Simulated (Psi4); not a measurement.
**HF/3-21G run of SiHSBr (SMILES S[Si]Br)**

Aim: the vertical ionisation energy of SiHSBr at HF/3-21G, from 2 runs. 

Program for the calculation: Psi4 1.11.

1 further run of the same task is left out (set aside as unsound or not needed).

### 1 The system as given

SiHSBr has 4 atoms, charge 0, and is taken as a singlet. SMILES: `S[Si]Br`. The coordinates come from a PBE0-D4/def2-TZVP relaxation.

Bond lengths: S1–Si2 2.132 Å, Si2–Br3 2.258 Å, S1–H4 1.347 Å. Angles: S1–Si2–Br3 97.0°, Si2–S1–H4 93.1°.

### 2 Energy and gradient at HF/3-21G

The input, brhssi.xyz:

```xyz
4
BrHSSi
S     -0.100100     0.958900    -0.584700
Si    -0.298800    -0.908900     0.423800
Br     1.856500    -1.105400     1.067300
H     -1.402100     0.995100    -0.926700
```

The input, run.py:

```python
import psi4

psi4.set_memory(1600000000)
psi4.set_num_threads(1)
psi4.set_output_file('run.log', False)

with open('brhssi.xyz') as f:
    atoms = ''.join(f.readlines()[2:])
geom = psi4.geometry('0 1\n' + atoms + 'symmetry c1')

psi4.set_options(dict(basis='3-21G', puream=True, e_convergence=1e-09, d_convergence=1e-08, scf_type='pk'))

energy_value = psi4.gradient("hf")
print('gradient / Eh bohr^-1')
print(energy_value.np.round(6))
```

The run is started by

```
$ python run.py
```

run.log:

```text
[ 0.02551099  0.02931071 -0.01029629]
 [-0.03240368  0.00710948 -0.01202724]
 [ 0.0020099  -0.00862354  0.00537926]]
ov,

    h
    h
    h

    -----------------------------------------------------------------------

    Memory:     1.5 GiB
    Threads:    1
                ecpint, einsums, f̶o̶r̶t̶e̶, gauxc, gcp, g̶d̶m̶a̶, geometric, g̶p̶u̶_̶d̶f̶c̶c̶,
                i̶n̶t̶e̶g̶r̶a̶t̶o̶r̶x̶x̶, i̶p̶i̶, libefp, m̶d̶i̶, m̶p̶2̶d̶, m̶r̶c̶c̶, ooo,
                o̶p̶e̶n̶f̶e̶r̶m̶i̶o̶n̶p̶s̶i̶4̶, pcmsolver, p̶s̶i̶4̶f̶o̶c̶k̶c̶i̶, p̶s̶i̶x̶a̶s̶,
                p̶y̶e̶i̶n̶s̶u̶m̶s̶, r̶e̶s̶p̶, s̶i̶m̶i̶n̶t̶, s̶n̶s̶m̶p̶2̶,
                v̶2̶r̶d̶m̶_̶c̶a̶s̶s̶c̶f̶

gradient() will perform analytic gradient computation.

   => Loading Basis Set <=

    Name: 3-21G
    Role: ORBITAL
    Keyword: BASIS

         ---------------------------------------------------------
                                   SCF
                              RHF Reference
                        1 Threads,   1525 MiB Core
         ---------------------------------------------------------

  ==> Geometry <==

    Molecular point group: c1
    Full point group: C1

    Geometry (in Angstrom), charge = 0, multiplicity = 1:

       Center              X                  Y                   Z               Mass
    ------------   -----------------  -----------------  -----------------  -----------------
         S           -1.054800691515     1.538013925403    -1.131317008526    31.972071174400
         SI          -1.253500691515    -0.329786074597    -0.122817008526    27.976926534650
         BR           0.901799308485    -0.526286074597     0.520682991474    78.918337600000
         H           -2.356800691515     1.574213925403    -1.473317008526     1.007825032230

  Running in c1 symmetry.

  Rotational constants: A =      0.38112  B =      0.06174  C =      0.05313 [cm^-1]
  Rotational constants: A =  11425.57931  B =   1850.99617  C =   1592.93362 [MHz]
  Nuclear repulsion =  273.940462620798257

  Charge       = 0
  Multiplicity = 1
  Electrons    = 66
  Nalpha       = 33
  Nbeta        = 33

  ==> Algorithm <==

  SCF Algorithm Type is PK.
  DIIS enabled.
  MOM disabled.
  Fractional occupation disabled.
  Guess Type is SAD.
  Energy threshold   = 1.00e-09
  Density threshold  = 1.00e-08
  Integral threshold = 1.00e-12

  ==> Primary Basis <==

  Basis Set: 3-21G
    Blend: 3-21G
    Number of shells: 26
    Number of basis functions: 50
    Number of Cartesian functions: 51
    Spherical Harmonics?: true
    Max angular momentum: 2

  ==> Integral Setup <==

  Using in-core PK algorithm.
   Calculation information:
      Number of atoms:                   4
      Number of AO shells:              26
      Number of primitives:             57
      Number of atomic orbitals:        51
      Number of basis functions:        50

      Integral cutoff                 1.00e-12
      Number of threads:                 1

  Performing in-core PK
  Using 1626900 doubles for integral storage.
  We computed 46978 shell quartets total.
  Whereas there are 61776 unique shell quartets.

  ==> DiskJK: Disk-Based J/K Matrices <==

    J tasked:                  Yes
    K tasked:                  Yes
    wK tasked:                  No
    Memory [MiB]:             1144
    Schwarz Cutoff:          1E-12

  Minimum eigenvalue in the overlap matrix is 2.4070885991E-02.
  Reciprocal condition number of the overlap matrix is 6.9535873211E-03.
    Using symmetric orthogonalization.

  ==> Pre-Iterations <==

  SCF Guess: Superposition of Atomic Densities via on-the-fly atomic UHF (no occupation information).

   -------------------------
    Irrep   Nso     Nmo
   -------------------------
     A         50      50
   -------------------------
    Total      50      50
   -------------------------

  ==> Iterations <==

                        Total Energy        Delta E     RMS |[F,P]|

   @RHF iter SAD: -3241.77024135685451   -3.24177e+03   0.00000e+00
   @RHF iter   1: -3243.51359384255693   -1.74335e+00   8.22328e-03 DIIS/ADIIS
   @RHF iter   2: -3243.60032086666615   -8.67270e-02   2.67442e-03 DIIS/ADIIS
   @RHF iter   3: -3243.61370117107208   -1.33803e-02   4.10948e-04 DIIS/ADIIS
   @RHF iter   4: -3243.61411674839837   -4.15577e-04   9.33359e-05 DIIS
   @RHF iter   5: -3243.61416242142877   -4.56730e-05   3.59117e-05 DIIS
   @RHF iter   6: -3243.61416905324540   -6.63182e-06   1.24453e-05 DIIS
   @RHF iter   7: -3243.61417036456896   -1.31132e-06   3.27355e-06 DIIS
   @RHF iter   8: -3243.61417044869268   -8.41237e-08   5.98966e-07 DIIS
   @RHF iter   9: -3243.61417045119970   -2.50702e-09   1.41648e-07 DIIS
   @RHF iter  10: -3243.61417045136704   -1.67347e-10   3.30948e-08 DIIS
   @RHF iter  11: -3243.61417045137568   -8.64020e-12   6.54337e-09 DIIS
  Energy and wave function converged.

  ==> Post-Iterations <==

    Orbital Energies [Eh]
    ---------------------

    Doubly Occupied:

       1A   -486.774564     2A    -91.336596     3A    -68.386296
       4A    -64.783555     5A    -57.971319     6A    -57.970163
       7A    -57.969987     8A     -9.780090     9A     -8.940172
      10A     -7.360020    11A     -7.352934    12A     -7.351633
      13A     -6.614434    14A     -6.612461    15A     -6.609778
      16A     -6.194280    17A     -4.285180    18A     -4.282929
      19A     -4.282824    20A     -3.088082    21A     -3.085875
      22A     -3.084333    23A     -3.077361    24A     -3.077289
      25A     -1.045540    26A     -1.002434    27A     -0.665400
      28A     -0.554672    29A     -0.478302    30A     -0.452056
      31A     -0.430224    32A     -0.406472    33A     -0.356584

    Virtual:

      34A     -0.003005    35A      0.098881    36A      0.133855
      37A      0.170007    38A      0.417718    39A      0.470879
      40A      0.478326    41A      0.478872    42A      0.673436
      43A      0.690632    44A      0.713170    45A      0.819076
      46A      0.855143    47A      0.855630    48A      0.903728
      49A      1.032419    50A      1.193586

    Final Occupation by Irrep:
              A
    DOCC [    33 ]
    NA   [    33 ]
    NB   [    33 ]

  @RHF Final Energy: -3243.61417045137568

   => Energetics <=

    Nuclear Repulsion Energy =            273.9404626207982574
    One-Electron Energy =               -5063.7815856813704158
    Two-Electron Energy =                1546.2269526091968146
    Total Energy =                      -3243.6141704513756849

Computation Completed

Properties will be evaluated at   0.000000,   0.000000,   0.000000 [a0]

Properties computed using the SCF density matrix

 Multipole Moments:

 ------------------------------------------------------------------------------------
     Multipole            Electronic (a.u.)      Nuclear  (a.u.)        Total (a.u.)
 ------------------------------------------------------------------------------------

 L = 1.  Multiply by 2.5417464519 to convert [e a0] to [Debye]
 Dipole X            :          8.7454385           -9.8637007           -1.1182622
 Dipole Y            :         -6.2110019            5.9439806           -0.2670213
 Dipole Z            :          5.6763592           -5.8013129           -0.1249537
 Magnitude           :                                                    1.1564705

 ------------------------------------------------------------------------------------

	total time  =          1 seconds =       0.02 minutes

         ------------------------------------------------------------
                                   SCF GRAD
         ------------------------------------------------------------

  ==> Geometry <==

    Molecular point group: c1
    Full point group: C1

    Geometry (in Angstrom), charge = 0, multiplicity = 1:

       Center              X                  Y                   Z               Mass
    ------------   -----------------  -----------------  -----------------  -----------------
         S           -1.054800691515     1.538013925403    -1.131317008526    31.972071174400
         SI          -1.253500691515    -0.329786074597    -0.122817008526    27.976926534650
         BR           0.901799308485    -0.526286074597     0.520682991474    78.918337600000
         H           -2.356800691515     1.574213925403    -1.473317008526     1.007825032230

  Nuclear repulsion =  273.940462620798257

  ==> Basis Set <==

  Basis Set: 3-21G
    Blend: 3-21G
    Number of shells: 26
    Number of basis functions: 50
    Number of Cartesian functions: 51
    Spherical Harmonics?: true
    Max angular momentum: 2

  ==> DirectJKGrad: Integral-Direct SCF Gradients <==

    Gradient:                    1
    J tasked:                  Yes
    K tasked:                  Yes
    wK tasked:                  No
    Integrals threads:           1
    Schwarz Cutoff:          1E-12

  -Total Gradient:
     Atom            X                  Y                   Z
    ------   -----------------  -----------------  -----------------
       1        0.004882782411    -0.027796652744     0.016944269041
       2        0.025510991535     0.029310711907    -0.010296292951
       3       -0.032403676225     0.007109481831    -0.012027237301
       4        0.002009902217    -0.008623540946     0.005379261183

	total time  =          0 seconds =       0.00 minutes
```

The script printed:

```text
gradient / Eh bohr^-1
[[ 0.004883 -0.027797  0.016944]
 [ 0.025511  0.029311 -0.010296]
 [-0.032404  0.007109 -0.012027]
 [ 0.00201  -0.008624  0.005379]]
```

Run time: 2 s. Hardware: 1 thread of AMD EPYC 9R45 (Zen 5), shared host; peak memory 0.2 GiB.

### 3 The doublet cation: the energy at UHF/3-21G

The input, brhssi.in:

```
memory 1600 MB

molecule m {
  1 2
  S
  Si 1 r2
  Br 2 r3 1 a3
  H 1 r4 2 a4 3 d4

  r2 = 2.131955
  r3 = 2.25788
  a3 = 97.0131
  r4 = 1.346655
  a4 = 93.07109
  d4 = -179.99932
  units angstrom
  symmetry c1
}

set basis 3-21G
set reference uhf
set puream true
set e_convergence 1e-09
set d_convergence 1e-08
set scf_type pk
set maxiter 200

energy_value, wavefunction = energy("scf", return_wfn=True)
print_variables()
```

The run is started by

```
$ psi4 -n 1 brhssi.in brhssi.out
```

brhssi.out:

```text
Psi4 1.11 release

   => Loading Basis Set <=

    Name: 3-21G
    Role: ORBITAL
    Keyword: BASIS

         ---------------------------------------------------------
                                   SCF
                              UHF Reference
                        1 Threads,   1525 MiB Core
         ---------------------------------------------------------

  ==> Geometry <==

    Molecular point group: c1
    Full point group: C1

    Geometry (in Angstrom), charge = 1, multiplicity = 2:

       Center              X                  Y                   Z               Mass
    ------------   -----------------  -----------------  -----------------  -----------------
         S           -0.000000114991     1.254688360776    -1.784300287450    31.972071174400
         SI          -0.000000114991     1.254688360776     0.347654712550    27.976926534650
         BR          -0.000000114991    -0.986298771995     0.623333447950    78.918337600000
         H            0.000015844479     2.599409335189    -1.856447288399     1.007825032230

  Running in c1 symmetry.

  Rotational constants: A =      0.38112  B =      0.06174  C =      0.05313 [cm^-1]
  Rotational constants: A =  11425.57817  B =   1850.99598  C =   1592.93347 [MHz]
  Nuclear repulsion =  273.940450460814191

  Charge       = 1
  Multiplicity = 2
  Electrons    = 65
  Nalpha       = 33
  Nbeta        = 32

  ==> Algorithm <==

  SCF Algorithm Type is PK.
  DIIS enabled.
  MOM disabled.
  Fractional occupation disabled.
  Guess Type is SAD.
  Energy threshold   = 1.00e-09
  Density threshold  = 1.00e-08
  Integral threshold = 1.00e-12

  ==> Primary Basis <==

  Basis Set: 3-21G
    Blend: 3-21G
    Number of shells: 26
    Number of basis functions: 50
    Number of Cartesian functions: 51
    Spherical Harmonics?: true
    Max angular momentum: 2

  ==> Integral Setup <==

  Using in-core PK algorithm.
   Calculation information:
      Number of atoms:                   4
      Number of AO shells:              26
      Number of primitives:             57
      Number of atomic orbitals:        51
      Number of basis functions:        50

      Integral cutoff                 1.00e-12
      Number of threads:                 1

  Performing in-core PK
  Using 1626900 doubles for integral storage.
  We computed 47020 shell quartets total.
  Whereas there are 61776 unique shell quartets.

  ==> DiskJK: Disk-Based J/K Matrices <==

    J tasked:                  Yes
    K tasked:                  Yes
    wK tasked:                  No
    Memory [MiB]:             1144
    Schwarz Cutoff:          1E-12

  Minimum eigenvalue in the overlap matrix is 2.4070896534E-02.
  Reciprocal condition number of the overlap matrix is 6.9535914790E-03.
    Using symmetric orthogonalization.

  ==> Pre-Iterations <==

  SCF Guess: Superposition of Atomic Densities via on-the-fly atomic UHF (no occupation information).

   -------------------------
    Irrep   Nso     Nmo
   -------------------------
     A         50      50
   -------------------------
    Total      50      50
   -------------------------

  ==> Iterations <==

                        Total Energy        Delta E     RMS |[F,P]|

   @UHF iter SAD: -3241.77024079049261   -3.24177e+03   0.00000e+00
   @UHF iter   1: -3243.11663220666333   -1.34639e+00   9.23503e-03 ADIIS/DIIS
   @UHF iter   2: -3243.21833660683433   -1.01704e-01   5.58417e-03 ADIIS/DIIS
   @UHF iter   3: -3243.28140388867905   -6.30673e-02   8.71941e-04 ADIIS/DIIS
   @UHF iter   4: -3243.28405572307884   -2.65183e-03   2.69973e-04 ADIIS/DIIS
   @UHF iter   5: -3243.28460130439316   -5.45581e-04   1.23612e-04 ADIIS/DIIS
   @UHF iter   6: -3243.28469946228552   -9.81579e-05   5.92225e-05 DIIS
   @UHF iter   7: -3243.28473906474846   -3.96025e-05   3.00703e-05 DIIS
   @UHF iter   8: -3243.28475265279394   -1.35880e-05   1.44712e-05 DIIS
   @UHF iter   9: -3243.28475616515743   -3.51236e-06   4.79142e-06 DIIS
   @UHF iter  10: -3243.28475652229099   -3.57134e-07   2.28303e-06 DIIS
   @UHF iter  11: -3243.28475661891980   -9.66288e-08   1.03173e-06 DIIS
   @UHF iter  12: -3243.28475663903873   -2.01189e-08   3.17586e-07 DIIS
   @UHF iter  13: -3243.28475664044709   -1.40835e-09   1.12047e-07 DIIS
   @UHF iter  14: -3243.28475664059488   -1.47793e-10   4.61354e-08 DIIS
   @UHF iter  15: -3243.28475664062216   -2.72848e-11   1.78351e-08 DIIS
   @UHF iter  16: -3243.28475664062580   -3.63798e-12   8.12774e-09 DIIS
  Energy and wave function converged.

  ==> Post-Iterations <==

   @Spin Contamination Metric:   2.469842361E-02
   @S^2 Expected:                7.500000000E-01
   @S^2 Observed:                7.746984236E-01
   @S   Expected:                5.000000000E-01
   @S   Observed:                5.000000000E-01

    Orbital Energies [Eh]
    ---------------------

    Alpha Occupied:

       1A   -487.012304     2A    -91.579910     3A    -68.665647
       4A    -65.019874     5A    -58.209087     6A    -58.206145
       7A    -58.206030     8A    -10.015228     9A     -9.181461
      10A     -7.598001    11A     -7.585593    12A     -7.585446
      13A     -6.859640    14A     -6.853295    15A     -6.849002
      16A     -6.472427    17A     -4.568832    18A     -4.561241
      19A     -4.560315    20A     -3.324973    21A     -3.321073
      22A     -3.320634    23A     -3.309172    24A     -3.309169
      25A     -1.278486    26A     -1.233260    27A     -0.910605
      28A     -0.788901    29A     -0.714449    30A     -0.669414
      31A     -0.660328    32A     -0.622862    33A     -0.620051

    Alpha Virtual:

      34A     -0.240699    35A     -0.139587    36A     -0.090074
      37A     -0.028606    38A      0.190598    39A      0.223073
      40A      0.249125    41A      0.250669    42A      0.463463
      43A      0.478870    44A      0.506790    45A      0.607515
      46A      0.649060    47A      0.652210    48A      0.696239
      49A      0.818475    50A      0.991843

    Beta Occupied:

       1A   -487.011283     2A    -91.577206     3A    -68.660772
       4A    -65.019205     5A    -58.206752     6A    -58.205727
       7A    -58.204765     8A    -10.013277     9A     -9.178754
      10A     -7.592855    11A     -7.584819    12A     -7.583173
      13A     -6.852178    14A     -6.848105    15A     -6.845709
      16A     -6.464306    17A     -4.560351    18A     -4.556484
      19A     -4.550881    20A     -3.322948    21A     -3.319539
      22A     -3.318665    23A     -3.308465    24A     -3.308453
      25A     -1.257825    26A     -1.212722    27A     -0.870570
      28A     -0.750054    29A     -0.663123    30A     -0.662699
      31A     -0.628755    32A     -0.616926

    Beta Virtual:

      33A     -0.301415    34A     -0.213613    35A     -0.098869
      36A     -0.062318    37A     -0.024942    38A      0.207239
      39A      0.250672    40A      0.261438    41A      0.269909
      42A      0.470580    43A      0.496422    44A      0.508782
      45A      0.619465    46A      0.654027    47A      0.658208
      48A      0.706618    49A      0.822933    50A      0.993320

    Final Occupation by Irrep:
              A
    DOCC [    32 ]
    SOCC [     1 ]
    NA   [    33 ]
    NB   [    32 ]

  @UHF Final Energy: -3243.28475664062580

   => Energetics <=

    Nuclear Repulsion Energy =            273.9404504608141906
    One-Electron Energy =               -5048.0202146645851826
    Two-Electron Energy =                1530.7950075631449636
    Total Energy =                      -3243.2847566406253463

  UHF NO Occupations:
  HONO-2 :   31  A 1.9955067
  HONO-1 :   32  A 1.9926804
  HONO-0 :   33  A 1.0000000
  LUNO+0 :   34  A 0.0073196
  LUNO+1 :   35  A 0.0044933
  LUNO+2 :   36  A 0.0004679
  LUNO+3 :   37  A 0.0000585

Computation Completed

Properties will be evaluated at   0.000000,   0.000000,   0.000000 [a0]

Properties computed using the SCF density matrix

 Multipole Moments:

 ------------------------------------------------------------------------------------
     Multipole            Electronic (a.u.)      Nuclear  (a.u.)        Total (a.u.)
 ------------------------------------------------------------------------------------

 L = 1.  Multiply by 2.5417464519 to convert [e a0] to [Debye]
 Dipole X            :         -0.0000087            0.0000158            0.0000072
 Dipole Y            :         -7.9523195           10.8084835            2.8561640
 Dipole Z            :          7.1749864           -7.0324556            0.1425308
 Magnitude           :                                                    2.8597181

 ------------------------------------------------------------------------------------

	total time  =          1 seconds =       0.02 minutes

  Variable Map:
  ----------------------------------------------------------------------------
  "CURRENT ENERGY"           =>   -3243.284756640626
  "CURRENT REFERENCE ENERGY" =>   -3243.284756640626
  "DD SOLVATION ENERGY"      =>       0.000000000000
  "HF KINETIC ENERGY"        =>    3251.052852399385
  "HF POTENTIAL ENERGY"      =>   -6494.337609040011
  "HF TOTAL ENERGY"          =>   -3243.284756640625
  "HF VIRIAL RATIO"          =>       1.997610590750
  "NUCLEAR REPULSION ENERGY" =>     273.940450460814
  "ONE-ELECTRON ENERGY"      =>   -5048.020214664585
  "PCM POLARIZATION ENERGY"  =>       0.000000000000
  "PE ENERGY"                =>       0.000000000000
  "SCF ITERATION ENERGY"     =>   -3243.284756640626
  "SCF ITERATIONS"           =>      16.000000000000
  "SCF TOTAL ENERGY"         =>   -3243.284756640626
  "TWO-ELECTRON ENERGY"      =>    1530.795007563145

  Array Variable Map:
  ----------------------------------------------------------------------------
  "CURRENT DIPOLE"           =>       0.000007162238 ... 0.142530780337 1 by 3
  "SCF DIPOLE"               =>       0.000007162238 ... 0.142530780337 1 by 3
  "SCF TOTAL ENERGIES"       =>   -3241.770240790493 ... -3243.284756640626 1 by 17

    Psi4 run time: 0:00:00.75
```

Wall time 1.8 s (1 thread of AMD EPYC 9R45 (Zen 5), shared host); peak memory 0.2 GiB.

### 4 Results

At HF/3-21G:

| quantity | value |
| --- | --- |
| singlet SiHSBr: total energy | -3243.61417 Eh |
| singlet SiHSBr: dipole moment | 2.94 D |
| singlet SiHSBr: HOMO energy | -9.70 eV |
| singlet SiHSBr: LUMO energy | -0.08 eV |
| singlet SiHSBr: HOMO–LUMO gap | 9.62 eV |
| singlet SiHSBr: largest force on an atom | 2.067 eV/Å |
| doublet cation: total energy | -3243.28476 Eh |
| doublet cation: HOMO energy (highest over α and β) | -16.79 eV |
| doublet cation: LUMO energy (lowest over α and β) | -8.20 eV |
| doublet cation: ⟨S²⟩ | 0.775 |
| vertical ionisation energy (to the doublet cation) | 8.964 eV |

The vertical ionisation energy comes to 8.96 eV (207 kcal/mol). The largest force (singlet SiHSBr) is 2.07 eV/Å: the shape isn't a stationary point for this species at this level. −ε(HOMO) before ionisation, 9.70 eV, is 0.74 eV above this ionisation energy.
